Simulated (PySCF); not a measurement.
# One shape, several levels: Si2P2H7F (SMILES F[SiH2]P[SiH2]P)

Aim: a comparison of 5 runs (HF/STO-3G, HF/def2-SVP, HF/def2-SVPD, B3LYP/6-31G*, r2SCAN/6-31+G*) of Si2P2H7F. 

Program for the calculation: PySCF 2.14.0.

**1. The system as given**

Si2P2H7F has 12 atoms, charge 0, and is taken as a singlet. SMILES: `F[SiH2]P[SiH2]P`. The shape is that of a GFN2-xTB optimisation. This is one conformer, not always the lowest.

Bond lengths: F1–Si2 1.618 Å, Si2–P3 2.232 Å, P3–Si4 2.242 Å, Si4–P5 2.243 Å, Si2–H6 1.455 Å, Si2–H7 1.454 Å, P3–H8 1.380 Å, Si4–H9 1.471 Å, Si4–H10 1.467 Å, P5–H11 1.385 Å, P5–H12 1.382 Å. Some angles: F1–Si2–P3 111.9°, Si2–P3–Si4 101.4°, P3–Si4–P5 107.2°, F1–Si2–H6 103.7°, F1–Si2–H7 103.8°, P3–Si2–H6 110.6°, P3–Si2–H7 110.6°, Si2–P3–H8 95.5°, Si4–P3–H8 94.2°, P3–Si4–H9 113.8°.

**2. Energy and gradient at HF/STO-3G (run 1)**

calc.py

```python
import pyscf.grad
from pyscf import gto

mol = gto.M(
    atom='''
F     -0.513680     2.299570    -0.288050
Si    -0.116660     1.741560     1.177450
P     -0.767440    -0.373000     1.469180
Si    -0.429410    -1.227030    -0.576270
P      1.776460    -1.565600    -0.798730
H      1.334800     1.837210     1.199640
H     -0.824190     2.626140     2.089030
H     -2.108280    -0.128440     1.256030
H     -1.014810    -0.421540    -1.659130
H     -1.089230    -2.537250    -0.584250
H      2.070090    -0.264750    -1.173250
H      1.682370    -1.986880    -2.111650
''',
    basis='sto-3g',
    verbose=4,
    max_memory=1860,
    charge=0,
    spin=0,
)

mf = mol.RHF()
mf.conv_tol = 1e-10
mf.kernel()
if not mf.converged:
    mf = mf.newton().run(mf.mo_coeff, mf.mo_occ)

etot = mf.e_tot
print(f'total energy: {etot:.8f} hartree')
grad = mf.Gradients().kernel()
mf.analyze()
```

Started as:

```bash
$ OMP_NUM_THREADS=1 python calc.py
```

Log:

```text
PySCF version 2.14.0

[... 81 lines left out ...]
Two-electron Energy =                  961.694805771899041
[... 11 lines left out ...]
MO #8   energy= -5.9937475006402   occ= 2
[... 9 lines left out ...]
MO #18  energy= -4.01792066085574  occ= 2
[... 9 lines left out ...]
MO #28  energy= -0.472912110615753 occ= 2
[... 9 lines left out ...]
MO #38  energy= 0.373493525887507  occ= 0
[... 9 lines left out ...]
MO #48  energy= 0.629717057742538  occ= 0
[... 63 lines left out ...]
Dipole moment(X, Y, Z, Debye): -0.25883,  0.11520,  0.04721
```

Wall time 9.9 s (1 thread of Intel Xeon at 2.50GHz (Skylake/Cascade Lake), shared host); peak memory 0.12 GiB.

**3. Energy and forces at HF/def2-SVP (run 2)**

run.py

```python
import pyscf.grad
from pyscf import gto, scf

mol = gto.M(
    atom='''
F     -0.970715     4.345558    -0.544336
Si    -0.220455     3.291071     2.225058
P     -1.450251    -0.704868     2.776348
Si    -0.811467    -2.318751    -1.088992
P      3.357023    -2.958555    -1.509381
H      2.522406     3.471824     2.266991
H     -1.557493     4.962685     3.947695
H     -3.984072    -0.242716     2.373553
H     -1.917713    -0.796595    -3.135301
H     -2.058346    -4.794708    -1.104072
H      3.911903    -0.500305    -2.217121
H      3.179219    -3.754659    -3.990440
''',
    max_memory=1860,
    basis='def2-svp',
    spin=0,
    charge=0,
    unit='bohr',
    verbose=3,
)

mf = scf.RHF(mol)
mf.conv_tol = 1e-10
mf.kernel()
if not mf.converged:
    mf = mf.newton().run(mf.mo_coeff, mf.mo_occ)

energy = mf.e_tot
print(f'total energy: {energy:.8f} hartree')
grad = mf.Gradients().kernel()
mf.analyze()
```

Started as:

```bash
$ OMP_NUM_THREADS=1 python run.py
```

Log:

```text
converged SCF energy = -1362.44501655991
[... 25 lines left out ...]
MO #16  energy= -4.29158760620772  occ= 2
[... 20 lines left out ...]
MO #37  energy= -0.372118582580443 occ= 2
[... 20 lines left out ...]
MO #58  energy= 0.537742553454944  occ= 0
[... 20 lines left out ...]
MO #79  energy= 0.973227667618481  occ= 0
[... 20 lines left out ...]
MO #100 energy= 1.82563700656971   occ= 0
[... 20 lines left out ...]
MO #121 energy= 3.93488603238306   occ= 0
[... 13 lines left out ...]
Dipole moment(X, Y, Z, Debye): -0.33963,  0.10644,  0.10003
```

Wall time 42 s (1 thread of Intel Xeon at 2.50GHz (Skylake/Cascade Lake), shared host); peak memory 0.32 GiB.

Run 3 isn't shown in full; the table further down has it.

**4. Energy and forces at B3LYP/6-31G(d) (spherical functions) (run 4)**

run.py

```python
# F[SiH2]P[SiH2]P
import pyscf.grad
from pyscf import gto, dft

mol = gto.M(
    atom=[
    ('F', (-0.513680, 2.299570, -0.288050)),
    ('Si', (-0.116660, 1.741560, 1.177450)),
    ('P', (-0.767440, -0.373000, 1.469180)),
    ('Si', (-0.429410, -1.227030, -0.576270)),
    ('P', (1.776460, -1.565600, -0.798730)),
    ('H', (1.334800, 1.837210, 1.199640)),
    ('H', (-0.824190, 2.626140, 2.089030)),
    ('H', (-2.108280, -0.128440, 1.256030)),
    ('H', (-1.014810, -0.421540, -1.659130)),
    ('H', (-1.089230, -2.537250, -0.584250)),
    ('H', (2.070090, -0.264750, -1.173250)),
    ('H', (1.682370, -1.986880, -2.111650)),
],
    verbose=3,
    max_memory=1860,
    basis='6-31g*',
)

mf = dft.RKS(mol, xc='b3lyp')
mf.conv_tol = 1e-10
mf.grids.level = 5
mf.kernel()
if not mf.converged:
    mf = mf.newton().run(mf.mo_coeff, mf.mo_occ)

etot = mf.e_tot
print('E = %.10f Eh' % etot)
grad = mf.Gradients().kernel()
mf.analyze()
```

Started as:

```bash
$ OMP_NUM_THREADS=1 python run.py
```

Log:

```text
converged SCF energy = -1365.79721620644
[... 24 lines left out ...]
MO #15  energy= -4.70093436336623  occ= 2
[... 16 lines left out ...]
MO #32  energy= -0.365307325053905 occ= 2
[... 16 lines left out ...]
MO #49  energy= 0.175559952146464  occ= 0
[... 16 lines left out ...]
MO #66  energy= 0.580834875473562  occ= 0
[... 16 lines left out ...]
MO #83  energy= 0.94057274760682   occ= 0
[... 16 lines left out ...]
MO #100 energy= 2.78413670840943   occ= 0
[... 13 lines left out ...]
Dipole moment(X, Y, Z, Debye): -0.36217,  0.29790, -0.24473
```

Run time: 2.2 min. Hardware: 1 thread of Intel Xeon at 2.50GHz (Skylake/Cascade Lake), shared host; peak memory 1 GiB.

**5. Energy and gradient at r2SCAN/6-31+G(d) (spherical functions) (run 5)**

input.py

```python
# F[SiH2]P[SiH2]P
import pyscf.grad
from pyscf import gto, dft

system = gto.Mole()
system.atom = '''
F     -0.970715     4.345558    -0.544336
Si    -0.220455     3.291071     2.225058
P     -1.450251    -0.704868     2.776348
Si    -0.811467    -2.318751    -1.088992
P      3.357023    -2.958555    -1.509381
H      2.522406     3.471824     2.266991
H     -1.557493     4.962685     3.947695
H     -3.984072    -0.242716     2.373553
H     -1.917713    -0.796595    -3.135301
H     -2.058346    -4.794708    -1.104072
H      3.911903    -0.500305    -2.217121
H      3.179219    -3.754659    -3.990440
'''
system.spin = 0
system.charge = 0
system.basis = '6-31+g*'
system.max_memory = 1860
system.unit = 'bohr'
system.verbose = 3
system.build()

mf = dft.RKS(system)
mf.xc = 'r2scan'
mf.grids.level = 5
mf.conv_tol = 1e-10
mf.kernel()
if not mf.converged:
    mf = mf.newton().run(mf.mo_coeff, mf.mo_occ)

energy = mf.e_tot
print('E(%s) = %.9f' % ('R2SCAN', energy))
grad = mf.Gradients().kernel()
dip = mf.dip_moment()
pop, q = mf.mulliken_pop()
```

Started as:

```bash
$ OMP_NUM_THREADS=1 python input.py
```

Log:

```text
converged SCF energy = -1365.58526192108
[... 9 lines left out ...]
Dipole moment(X, Y, Z, Debye): -0.40221,  0.14821, -0.19568
[... 133 lines left out ...]
charge of   11H =      0.06251
```

It took 4 min on 1 thread of Intel Xeon at 2.50GHz (Skylake/Cascade Lake), shared host; peak memory 1.2 GiB.

**6. All runs side by side**

| run | level | integration grid | energy (Eh) | dipole moment (D) | HOMO energy (eV) | LUMO energy (eV) | wall time |
| --- | --- | --- | --- | --- | --- | --- | --- |
| 1 | HF/STO-3G | – | -1347.197325 | 0.29 | -6.91 | 10.16 | 9.9 s |
| 2 | HF/def2-SVP | – | -1362.445017 | 0.37 | -10.13 | 3.08 | 42 s |
| 3 | HF/def2-SVPD | – | -1362.466365 | 0.35 | -10.10 | 2.10 | 2 min |
| 4 | B3LYP/6-31G* (spherical functions) | 5 | -1365.797216 | 0.53 | -7.23 | -0.40 | 2.2 min |
| 5 | r2SCAN/6-31+G* (spherical functions) | 5 | -1365.585262 | 0.47 | -6.76 | -1.13 | 4 min |

**7. Outcome**

| quantity | value |
| --- | --- |
| run 5: total energy | -1365.58526 Eh |
| run 5: dipole moment | 0.47 D |
| run 5: HOMO energy | -6.76 eV |
| run 5: LUMO energy | -1.13 eV |
| run 5: HOMO–LUMO gap | 5.63 eV |
| run 5: largest force on an atom | 1.233 eV/Å |

The dipole moment (its size) runs from 0.29 D (HF/STO-3G) to 0.53 D (B3LYP/6-31G*). The two ends differ in method and basis. The HOMO–LUMO gap runs from 5.63 eV (r2SCAN/6-31+G*) to 17.07 eV (HF/STO-3G). Totals of different functionals can't be ranked against each other. In run 1 the basis is minimal, so the values are rough. All runs together took 9.1 min, the longest 4 min.
